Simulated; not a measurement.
Task: a ladder of methods at one geometry of C2H4BClS, SMILES C=C(Cl)BS, with the program, Python API. Give the script and its output. Use (for the species named): B3LYP, def2-SVP basis, multiplicity 1. The script varies functional: b3lyp, revpbe, cam_b3lyp, r2scan, hf, lda.

```yaml
atoms:
  - { symbol: C, position_ang: [-1.4303, 0.2794, 0.7462] }
  - { symbol: C, position_ang: [-0.2517, 0.5031, 0.2466] }
  - { symbol: Cl, position_ang: [0.3091, 2.1424, -0.0379] }
  - { symbol: B, position_ang: [0.7469, -0.7137, -0.0880] }
  - { symbol: S, position_ang: [2.4128, -0.4923, -0.7907] }
  - { symbol: H, position_ang: [-2.1101, 1.1936, 0.9599] }
  - { symbol: H, position_ang: [-1.8480, -0.6693, 0.9177] }
  - { symbol: H, position_ang: [0.3153, -1.8068, 0.0863] }
  - { symbol: H, position_ang: [1.9446, -0.4828, -2.0571] }
```

The script, `c2h4bcls.py`:
```python
'''One geometry of C2H4BClS, method by method.'''

from pathlib import Path
import warnings

import dft as az
import numpy as np

BASIS = 'def2-SVP'

warnings.simplefilter('ignore', az.DeckWarning)

geometry_ang = [
    ('C', [-1.4303, 0.2794, 0.7462]),
    ('C', [-0.2517, 0.5031, 0.2466]),
    ('Cl', [0.3091, 2.1424, -0.0379]),
    ('B', [0.7469, -0.7137, -0.088]),
    ('S', [2.4128, -0.4923, -0.7907]),
    ('H', [-2.1101, 1.1936, 0.9599]),
    ('H', [-1.848, -0.6693, 0.9177]),
    ('H', [0.3153, -1.8068, 0.0863]),
    ('H', [1.9446, -0.4828, -2.0571]),
]
mol = az.Crystal.molecule()
for symbol, xyz in geometry_ang:
    mol = mol.atom(symbol, xyz)

base = mol.calculation().basis(gaussian=BASIS)

print('functional    E (Ha)        dipole (D)   HOMO (eV)  LUMO (eV)')
for name in ['b3lyp', 'revpbe', 'cam_b3lyp', 'r2scan', 'hf', 'lda']:
    summary = base.functional(name).forces().orbitals().run(threads=1, runs_dir='runs').report
    lines = Path(summary['orbitals_path']).read_text().splitlines()
    field_of = lambda key: [line.split('=')[1].strip() for line in lines if line.startswith(key)]
    orbitals = [(27.211386 * float(e), s, float(n)) for e, s, n in zip(field_of('Ene='), field_of('Spin='), field_of('Occup='))]
    homo = max(e for e, _, n in orbitals if n > 0.5)
    lumo = min(e for e, _, n in orbitals if n < 0.5)
    dipole = 4.803205 * np.linalg.norm(summary['charge_distribution']['dipole_moment_e_ang'])
    print(f'{name:10s} {summary["free_energy_ev"] / 27.211386246:14.6f} {dipole:9.3f} {homo:11.3f} {lumo:10.3f}')
```

Output of `python c2h4bcls.py`:
```text
functional    E (Ha)        dipole (D)   HOMO (eV)  LUMO (eV)
b3lyp         -961.518106     2.018      -6.596     -2.619
revpbe        -961.295688     1.984      -5.587     -3.319
cam_b3lyp     -961.435915     2.110      -8.194     -1.295
r2scan        -961.360813     2.192      -5.958     -3.218
hf            -959.406560     2.592      -9.828      1.208
lda           -957.597506     1.920      -5.688     -3.620
```

What to keep in mind:
- Total energies depend on the basis set; only differences at equal settings carry meaning.
- The geometry is a force-field or estimated start, not a minimum of this method, and the basis set is short of its limit. A lower total doesn't mark the better method: functionals have no common bound, and MP2 and coupled cluster aren't variational.
- b3lyp holds the VWN-RPA fit, as in Gaussian; the form of ORCA and Turbomole is b3lyp5.
- Levels such as HOMO and LUMO are orbital energies: with these approximate functionals they aren't the ionisation energy and electron affinity, and their gap isn't the fundamental gap.
- Timing: 18 s on 1 thread of Arm Neoverse V2 (shared host), peak memory 0.29 GiB.
